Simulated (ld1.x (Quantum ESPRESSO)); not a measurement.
# Curium: generating and testing a PAW potential, part 2 of 2

Do these settings give a usable potential? It is generated, then checked for transferability, scattering, ghosts and hardness.

ld1.x (Quantum ESPRESSO) 7.5; PBE, scalar-relativistic. Step numbers count through all parts.

### Step 3. Transferability test

The input, Cm.test.in:

```
 &input
   title='Cm', zed=96., rel=1, dft='PBE', iswitch=2,
   config='[Rn] 5f7 6d1 7s2 7p0'
 /
 &test
   file_pseudo='Cm.UPF', nconf=8,
   configts(1)='5f7 6s2 6p6 6d1 7s2 7p0',
   configts(2)='5f7 6s2 6p6 6d1 7s1 7p0',
   configts(3)='5f7 6s2 6p6 6d1 7s0 7p0',
   configts(4)='5f7 6s2 6p6 6d0 7s0 7p0',
   configts(5)='5f7 6s2 6p6 6d1 7s0 7p1',
   configts(6)='5f7 6s2 6p6 6d0 7s2 7p0',
   configts(7)='5f7 6s2 6p6 6d1.5 7s1.5 7p0',
   configts(8)='5f6 6s2 6p6 6d2 7s2 7p0'
 /
```

Run with:

```sh
$ ld1.x < Cm.test.in > Cm.test.out
```

Cm.test.out, the pseudopotential blocks, each with the warnings that came before it:

```text
     Warning: n=3, l=1 expected 1 nodes, found 0
     ---------------------- Testing the pseudopotential ----------------------

     Cm
     scalar relativistic calculation

     atomic number is 96.00   valence charge is 18.00
     dft =SLA  PW   PBX  PBC   lsd =0 sic =0 latt =0  beta=0.20 tr2=1.0E-14
     mesh =1295 r(mesh) = 100.54967 xmin = -7.00 dx = 0.01250

     n l     nl             e AE (Ry)        e PS (Ry)    De AE-PS (Ry)
     4 3     5F   1( 7.00)       -0.49976       -0.49971       -0.00005
     1 0     6S   1( 2.00)       -4.11977       -4.11979        0.00002
     2 1     6P   1( 6.00)       -1.90726       -1.90719       -0.00008
     3 2     6D   1( 1.00)       -0.14747       -0.14747       -0.00001
     2 0     7S   1( 2.00)       -0.33269       -0.33268       -0.00001
     3 1     7P   1( 0.00)       -0.08176       -0.05244       -0.02932  !

     eps = 9.9E-15  iter =  7

     Etot =  -62451.317564 Ry,  -31225.658782 Ha, -849693.461907 eV
     Etotps = -1181.139254 Ry,    -590.569627 Ha,  -16070.218227 eV

     Ekin =     391.787460 Ry,     195.893730 Ha,    5330.539954 eV
     Encl =    -726.555764 Ry,    -363.277882 Ha,   -9885.294760 eV
     Ehrt =     173.632117 Ry,      86.816058 Ha,    2362.385299 eV
     Ecxc =   -1020.003067 Ry,    -510.001534 Ha,  -13877.848720 eV
     (Ecc =     -93.228926 Ry,     -46.614463 Ha,   -1268.444162 eV)

     ---------------------- End of pseudopotential test ----------------------

     Warning: n=2, l=1 expected 0 nodes, found 1
     ---------------------- Testing the pseudopotential ----------------------

     Cm
     [...]
     n l     nl             e AE (Ry)        e PS (Ry)    De AE-PS (Ry)
     4 3     5F   1( 7.00)       -0.97118       -0.97111       -0.00007
     1 0     6S   1( 2.00)       -4.59271       -4.59066       -0.00205
     2 1     6P   1( 6.00)       -2.37968       -2.38092        0.00124
     3 2     6D   1( 1.00)       -0.57550       -0.57475       -0.00075
     2 0     7S   1( 1.00)       -0.72665       -0.72601       -0.00064
     3 1     7P   1( 0.00)       -0.40269       -0.40259       -0.00010

     eps = 6.1E-15  iter = 16

     Etot =  -62450.792676 Ry,  -31225.396338 Ha, -849686.320443 eV
     Etotps = -1180.614276 Ry,    -590.307138 Ha,  -16063.075532 eV
     dEtot_ae =       0.524888 Ry
     dEtot_ps =       0.524978 Ry,   Delta E=      -0.000090 Ry

     [...]
     ---------------------- End of pseudopotential test ----------------------

     ---------------------- Testing the pseudopotential ----------------------

     Cm
     [...]
     n l     nl             e AE (Ry)        e PS (Ry)    De AE-PS (Ry)
     4 3     5F   1( 7.00)       -1.51824       -1.51789       -0.00035
     1 0     6S   1( 2.00)       -5.14254       -5.13498       -0.00757  !
     2 1     6P   1( 6.00)       -2.92535       -2.93314        0.00779  !
     3 2     6D   1( 1.00)       -1.06752       -1.06238       -0.00514  !
     2 0     7S   1( 0.00)       -1.16813       -1.16446       -0.00367
     3 1     7P   1( 0.00)       -0.77348       -0.77131       -0.00217

     eps = 1.6E-15  iter = 25

     Etot =  -62449.849555 Ry,  -31224.924777 Ha, -849673.488621 eV
     Etotps = -1179.672564 Ry,    -589.836282 Ha,  -16050.262893 eV
     dEtot_ae =       1.468009 Ry
     dEtot_ps =       1.466690 Ry,   Delta E=       0.001319 Ry

     [...]
     ---------------------- End of pseudopotential test ----------------------

     ---------------------- Testing the pseudopotential ----------------------

     Cm
     [...]
     n l     nl             e AE (Ry)        e PS (Ry)    De AE-PS (Ry)
     4 3     5F   1( 7.00)       -2.25652       -2.24853       -0.00798  !
     1 0     6S   1( 2.00)       -5.88739       -5.86385       -0.02354  !
     2 1     6P   1( 6.00)       -3.64947       -3.67067        0.02120  !
     3 2     6D   1( 0.00)       -1.69873       -1.67825       -0.02049  !
     2 0     7S   1( 0.00)       -1.71064       -1.69469       -0.01595  !
     3 1     7P   1( 0.00)       -1.22140       -1.20779       -0.01361  !

     eps = 7.6E-15  iter = 47

     Etot =  -62448.472429 Ry,  -31224.236214 Ha, -849654.751864 eV
     Etotps = -1178.307134 Ry,    -589.153567 Ha,  -16031.685273 eV
     dEtot_ae =       2.845136 Ry
     dEtot_ps =       2.832120 Ry,   Delta E=       0.013016 Ry

     [...]
     ---------------------- End of pseudopotential test ----------------------

     ---------------------- Testing the pseudopotential ----------------------

     Cm
     [...]
     n l     nl             e AE (Ry)        e PS (Ry)    De AE-PS (Ry)
     4 3     5F   1( 7.00)       -1.08260       -1.08158       -0.00102
     1 0     6S   1( 2.00)       -4.70634       -4.69904       -0.00730  !
     2 1     6P   1( 6.00)       -2.49070       -2.48908       -0.00162
     3 2     6D   1( 1.00)       -0.66032       -0.65822       -0.00210
     2 0     7S   1( 0.00)       -0.79360       -0.79164       -0.00196
     3 1     7P   1( 1.00)       -0.45970       -0.45974        0.00004

     eps = 9.8E-15  iter = 18

     Etot =  -62450.463695 Ry,  -31225.231848 Ha, -849681.844425 eV
     Etotps = -1180.286331 Ry,    -590.143165 Ha,  -16058.613611 eV
     dEtot_ae =       0.853869 Ry
     dEtot_ps =       0.852924 Ry,   Delta E=       0.000946 Ry

     [...]
     ---------------------- End of pseudopotential test ----------------------

     ---------------------- Testing the pseudopotential ----------------------

     Cm
     [...]
     n l     nl             e AE (Ry)        e PS (Ry)    De AE-PS (Ry)
     4 3     5F   1( 7.00)       -1.07112       -1.06896       -0.00216
     1 0     6S   1( 2.00)       -4.69656       -4.68860       -0.00796  !
     2 1     6P   1( 6.00)       -2.47431       -2.48383        0.00953  !
     3 2     6D   1( 0.00)       -0.63821       -0.63503       -0.00318
     2 0     7S   1( 2.00)       -0.77259       -0.77142       -0.00117
     3 1     7P   1( 0.00)       -0.43051       -0.42939       -0.00112

     eps = 5.1E-15  iter = 15

     Etot =  -62450.935394 Ry,  -31225.467697 Ha, -849688.262210 eV
     Etotps = -1180.758286 Ry,    -590.379143 Ha,  -16065.034898 eV
     dEtot_ae =       0.382171 Ry
     dEtot_ps =       0.380968 Ry,   Delta E=       0.001203 Ry

     [...]
     ---------------------- End of pseudopotential test ----------------------

     ---------------------- Testing the pseudopotential ----------------------

     Cm
     [...]
     n l     nl             e AE (Ry)        e PS (Ry)    De AE-PS (Ry)
     4 3     5F   1( 7.00)       -0.47073       -0.47097        0.00024
     1 0     6S   1( 2.00)       -4.08909       -4.09044        0.00135
     2 1     6P   1( 6.00)       -1.87956       -1.87617       -0.00339
     3 2     6D   1( 1.50)       -0.13271       -0.13299        0.00028
     2 0     7S   1( 1.50)       -0.32241       -0.32227       -0.00014
     3 1     7P   1( 0.00)       -0.07908       -0.07908        0.00000

     eps = 9.5E-15  iter = 16

     Etot =  -62451.223931 Ry,  -31225.611966 Ha, -849692.187964 eV
     Etotps = -1181.045549 Ry,    -590.522775 Ha,  -16068.943305 eV
     dEtot_ae =       0.093633 Ry
     dEtot_ps =       0.093705 Ry,   Delta E=      -0.000072 Ry

     [...]
     ---------------------- End of pseudopotential test ----------------------

     ---------------------- Testing the pseudopotential ----------------------

     Cm
     [...]
     n l     nl             e AE (Ry)        e PS (Ry)    De AE-PS (Ry)
     4 3     5F   1( 6.00)       -0.77859       -0.78840        0.00981  !
     1 0     6S   1( 2.00)       -4.35952       -4.37859        0.01907  !
     2 1     6P   1( 6.00)       -2.08442       -2.07481       -0.00961  !
     3 2     6D   1( 2.00)       -0.21128       -0.21229        0.00101
     2 0     7S   1( 2.00)       -0.36343       -0.36358        0.00015
     3 1     7P   1( 0.00)       -0.08724       -0.08650       -0.00074

     eps = 2.7E-16  iter = 23

     Etot =  -62450.854585 Ry,  -31225.427292 Ha, -849687.162748 eV
     Etotps = -1180.675903 Ry,    -590.337951 Ha,  -16063.914010 eV
     dEtot_ae =       0.462980 Ry
     dEtot_ps =       0.463351 Ry,   Delta E=      -0.000372 Ry

     [...]
     ---------------------- End of pseudopotential test ----------------------
```

The tests as a table, with energies relative to 5f7 6s2 6p6 6d1 7s2 7p0. A star marks tests that logged a warning.

```tsv
valence configuration	charge	ΔE all-electron (eV)	error AE − PS (meV)
5f7 6s2 6p6 6d1 7s1 7p0 *	+1	7.141	-1.2
5f7 6s2 6p6 6d1 7s0 7p0	+2	19.973	+18
5f7 6s2 6p6 6d0 7s0 7p0	+3	38.710	+177
5f7 6s2 6p6 6d1 7s0 7p1	+1	11.617	+13
5f7 6s2 6p6 6d0 7s2 7p0	+1	5.200	+16
5f7 6s2 6p6 6d1.5 7s1.5 7p0	0	1.274	-1.0
5f6 6s2 6p6 6d2 7s2 7p0	0	6.299	-5.1
```

### Step 4. Does it scatter like the atom?

Taken from the files of the generation run. The phase is arctan(r·u′/u) with u = r·R, unwrapped, with energies in Ry. A pole is an energy at which the radial function vanishes at the test radius. The pseudo phase is shifted by a multiple of π to meet the all-electron one at the reference energy. Levels narrower than the energy grid can be missing from the poles. The last column is the largest difference on the grid between −1 and +1 Ry.

| channel | radius (bohr) | reference (Ry) | poles AE | poles PS | window around the reference with phases within 0.05 rad (Ry) | largest difference near zero (rad) |
| --- | --- | --- | --- | --- | --- | --- |
| s | 3.92 | -0.33 | -4.11, 0.43, 4.47 | -4.11, 0.42, 2.89, 4.79 | below 1.8 | 0.001 |
| p | 3.92 | -0.08 | -1.89, 1.46 | -1.89, 1.20, 2.82 | below 1.2 | 0.026 |
| d | 3.92 | -0.15 | 0.15, 3.14 | 0.15, 3.13 | below 4.9 | 0.000 |
| f | 3.92 | -0.50 | -0.48, 2.07 | -0.48, 2.07 | the whole range | 0.000 |

Phases (rad) along the scan:

```csv
E (Ry),p AE,p PS,f AE,f PS
-6.00,1.463,1.463,1.470,1.470
-5.48,1.458,1.458,1.465,1.465
-4.96,1.451,1.451,1.460,1.460
-4.44,1.444,1.444,1.454,1.454
-3.92,1.434,1.434,1.448,1.448
-3.40,1.423,1.422,1.439,1.439
-2.88,1.406,1.406,1.429,1.429
-2.36,1.379,1.379,1.416,1.416
-1.84,-1.690,-1.690,1.399,1.399
-1.32,-1.804,-1.806,1.374,1.374
-0.80,-1.894,-1.895,1.329,1.329
-0.28,-2.150,-2.150,-1.836,-1.836
0.24,-3.691,-3.705,-1.994,-1.994
0.76,-4.513,-4.539,-2.709,-2.709
1.28,-4.679,-4.740,-4.353,-4.354
1.80,-4.766,-5.264,-4.644,-4.645
2.32,-4.849,-7.733,-4.763,-4.763
2.84,-5.000,-7.857,-4.881,-4.881
3.36,-5.795,-7.927,-5.218,-5.221
3.88,-7.461,-8.015,-7.272,-7.275
4.40,-7.697,-8.257,-7.683,-7.683
4.92,-7.777,-10.153,-7.783,-7.783
```

### Step 5. Cutoff and ghost test in a Bessel basis

A separate test, outside the generator: the pseudo-atom's Hamiltonian at the reference potential is diagonalised in spherical Bessel functions j_l(qr) that vanish at 20 bohr, with q² up to the cutoff.

Even at 400 Ry an occupied level stays 21 mRy from its reference, so no cutoffs are read; the levels have long settled, so the basis size isn't the cause: the level found isn't the valence state, or the test fails for this file. The ghost test is not conclusive.

### Step 6. Results

What follows sums up all 2 parts.

| quantity | value |
| --- | --- |
| cutoffs | not determined |
| bound ghosts | not determined |
| largest test error (AE − PS) | +177 meV, for 5f7 6s2 6p6 6d0 7s0 7p0 |
| largest phase difference near zero energy, channels read | 0.026 rad |
| lowest eigenvalue of the overlap (Bessel basis) | 0.197 (s) |

In words: By total energies transferability is poor: the largest error is 177 meV on 38.7 eV, for 5f7 6s2 6p6 6d0 7s0 7p0. Even at 400 Ry an occupied level stays 21 mRy from its reference, so no cutoffs are read; the levels have long settled, so the basis size isn't the cause: the level found isn't the valence state, or the test fails for this file. Ghosts could not be judged. Near zero energy the phases of the channels with partial waves agree within 0.026 rad.

Time and hardware: the calculation behind this took 3.9 s of wall time on one thread of Arm Neoverse V1. The machine was shared, so the time is rough.
